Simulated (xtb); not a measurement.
# GaCl2O (SMILES [O][Ga]([Cl])[Cl]): a chain of runs

Aim: a structure relaxation (GFN-FF), then vibrational wavenumbers of GaCl2O. 

The results are computed with xtb 6.7.1.

4 further runs of the same task are left out: 1 that didn't finish, 3 set aside as unsound or not needed.

### Step 1. The system as given

GaCl2O: 4 atoms, total charge 0, spin state doublet. As SMILES, `[O][Ga]([Cl])[Cl]`. The coordinates come from a PBE0-D4/def2-TZVP relaxation. The run starts from this shape.

Bond lengths: O1–Ga2 1.794 Å, Ga2–Cl3 2.110 Å, Ga2–Cl4 2.110 Å. Angles: O1–Ga2–Cl3 118.5°, O1–Ga2–Cl4 118.5°, Cl3–Ga2–Cl4 123.0°.

### Step 2. A geometry optimisation at GFN-FF (ALPB ether, reference state bar1M) (run 1)

The input, struc.xyz:

```xyz
4
start
O      0.746300     1.055700     1.312100
Ga     0.035800     0.016900     0.034200
Cl     0.760400    -1.952900    -0.180900
Cl    -1.486800     0.819800    -1.185700
```

The run is started by

```bash
$ xtb struc.xyz --dipole --pop --gfnff -u 1 -o tight --alpb ether bar1M > run.log 2> xtb.err
```

Standard output:

```text
* xtb version 6.7.1
[...]
      * Solvation model:               ALPB
        Solvent                        ether
[...]
        Solvent mass                       7.4120E+01 g/mol
[...]
   *** GEOMETRY OPTIMIZATION CONVERGED AFTER 7 ITERATIONS ***
[...]
         ::                     SUMMARY                     ::
         :::::::::::::::::::::::::::::::::::::::::::::::::::::
         :: total energy              -0.216437217778 Eh    ::
         :: total w/o Gsolv           -0.208423929017 Eh    ::
         :: total w/o Gsasa/hb        -0.211630121321 Eh    ::
         :: gradient norm              0.000133925809 Eh/a0 ::
         ::.................................................::
         :: bond energy               -0.173376187151 Eh    ::
         :: angle energy               0.000004614608 Eh    ::
         :: torsion energy             0.000000000000 Eh    ::
         :: repulsion energy           0.014070548189 Eh    ::
         :: electrostat energy        -0.047075044773 Eh    ::
         :: dispersion energy         -0.002047859890 Eh    ::
         :: HB energy                  0.000000000000 Eh    ::
         :: XB energy                  0.000000000000 Eh    ::
         :: bonded atm energy          0.000000000000 Eh    ::
         :: external energy            0.000000000000 Eh    ::
[...]
molecular dipole:
                 x           y           z       tot (Debye)
 q only:       -0.596      -0.863      -1.050       3.772
           -------------------------------------------------
          |                Geometry Summary                 |
[...]
          | TOTAL ENERGY               -0.216437217778 Eh   |
          | GRADIENT NORM               0.000133925809 Eh/α |
           -------------------------------------------------
########################################################################
[WARNING] Runtime exception occurred
-1- gfnff_setup: Could not read topology file.
########################################################################
[...]
```

Standard error:

```text
normal termination of xtb
```

Wall time 0.017 s (1 thread of Intel Xeon 6975P-C (Granite Rapids), shared host).

Steps, from the record of the run:

```
step  energy from the first frame kept (eV)
   0                                 0.0000
   1                                -0.0900
   2                                -0.1302
   3                                -0.1312
   4                                -0.1315
   5                                -0.1315
   6                                -0.1315
```

After the run. Bond lengths: O1–Ga2 1.703 Å, Ga2–Cl3 2.202 Å, Ga2–Cl4 2.202 Å. Angles: O1–Ga2–Cl3 119.5°, O1–Ga2–Cl4 119.6°, Cl3–Ga2–Cl4 120.8°.

### Step 3. The harmonic vibrations at GFN-FF (ALPB ether, reference state bar1M) (run 2)

The input, .CHRG:

```
0
```

The input, .UHF:

```
1
```

The input, struc.xyz:

```xyz
4

O      0.74361     1.04282     1.28528
Ga     0.05481     0.05083     0.08400
Cl     0.78955    -2.00898    -0.17546
Cl    -1.53228     0.85483    -1.21412
```

The run is started by

```bash
$ xtb struc.xyz --hess --gff --alpb ether bar1M --dipole --pop | tee out.txt
```

Standard output, cut to the lines that bear on the results:

```text
* xtb version 6.7.1
[...]
      * Solvation model:               ALPB
        Solvent                        ether
[...]
        Solvent mass                       7.4120E+01 g/mol
[...]
         ::                     SUMMARY                     ::
         :::::::::::::::::::::::::::::::::::::::::::::::::::::
         :: total energy              -0.216437216770 Eh    ::
         :: total w/o Gsolv           -0.208423923814 Eh    ::
         :: total w/o Gsasa/hb        -0.211630119624 Eh    ::
         :: gradient norm              0.000136317545 Eh/a0 ::
         ::.................................................::
         :: bond energy               -0.173376087531 Eh    ::
         :: angle energy               0.000004614599 Eh    ::
         :: torsion energy             0.000000000000 Eh    ::
         :: repulsion energy           0.014070389808 Eh    ::
         :: electrostat energy        -0.047074980686 Eh    ::
         :: dispersion energy         -0.002047860005 Eh    ::
         :: HB energy                  0.000000000000 Eh    ::
         :: XB energy                  0.000000000000 Eh    ::
         :: bonded atm energy          0.000000000000 Eh    ::
         :: external energy            0.000000000000 Eh    ::
[...]
molecular dipole:
                 x           y           z       tot (Debye)
 q only:       -0.596      -0.863      -1.050       3.772
           -------------------------------------------------
          |               Frequency Printout                |
[...]
 projected vibrational frequencies (cm⁻¹)
eigval :       -0.00    -0.00    -0.00     0.00     0.00     0.00
eigval :       22.00    77.02   107.88   242.91   296.86   630.94
 reduced masses (amu)
   1: 41.69   2: 40.52   3: 38.24   4: 43.38   5: 42.23   6: 34.70   7: 45.96   8: 41.98
   9: 24.21  10: 39.20  11: 51.04  12: 26.74
 IR intensities (km·mol⁻¹)
   1:  0.19   2:  0.72   3:  1.66   4:  1.14   5:  0.70   6:  2.44   7:  3.29   8:  0.27
   9:  3.16  10:  0.40  11:  0.61  12:  3.38
[...]
          | TOTAL ENERGY               -0.216437216232 Eh   |
          | TOTAL ENTHALPY             -0.206011968702 Eh   |
          | TOTAL FREE ENERGY          -0.245116057319 Eh   |
          | GRADIENT NORM               0.000136339214 Eh/α |
[...]
```

Standard error:

```text
normal termination of xtb
```

It also wrote vibspectrum:

```text
$vibrational spectrum
#  mode     symmetry     wave number   IR intensity    selection rules
#                         cm**(-1)      (km*mol⁻¹)        IR
     1                      -0.00         0.00000          -
     2                      -0.00         0.00000          -
     3                      -0.00         0.00000          -
     4                       0.00         0.00000          -
     5                       0.00         0.00000          -
     6                       0.00         0.00000          -
     7        a             22.00         3.29156         YES
     8        a             77.02         0.26543         YES
     9        a            107.88         3.15598         YES
    10        a            242.91         0.39876         YES
    11        a            296.86         0.60573         YES
    12        a            630.94         3.37722         YES
$end
```

Run time: 0.017 s. Hardware: 1 thread of Intel Xeon 6975P-C (Granite Rapids), shared host.

### Step 4. Summary of results

| quantity | value |
| --- | --- |
| run 1, GFN-FF: steric energy (arbitrary zero) | -0.21644 Eh |
| run 1, GFN-FF: dipole moment (from atomic charges) | 3.77 D |
| run 1, GFN-FF: dispersion energy | -5.38 kJ/mol |
| run 1, GFN-FF: solvent term in the energy | -21.0 kJ/mol |
| run 2, GFN-FF: lowest harmonic wavenumber | 22 cm⁻¹ |
| run 2, GFN-FF: highest harmonic wavenumber | 631 cm⁻¹ |
| run 2, GFN-FF: zero-point energy | 8.5 kJ/mol |

In words: The optimisation (run 1, GFN-FF) took 7 steps and changed the energy by -0.132 eV. All 6 modes (run 2, GFN-FF) are real, though the softest (22 cm⁻¹) is within numerical noise.
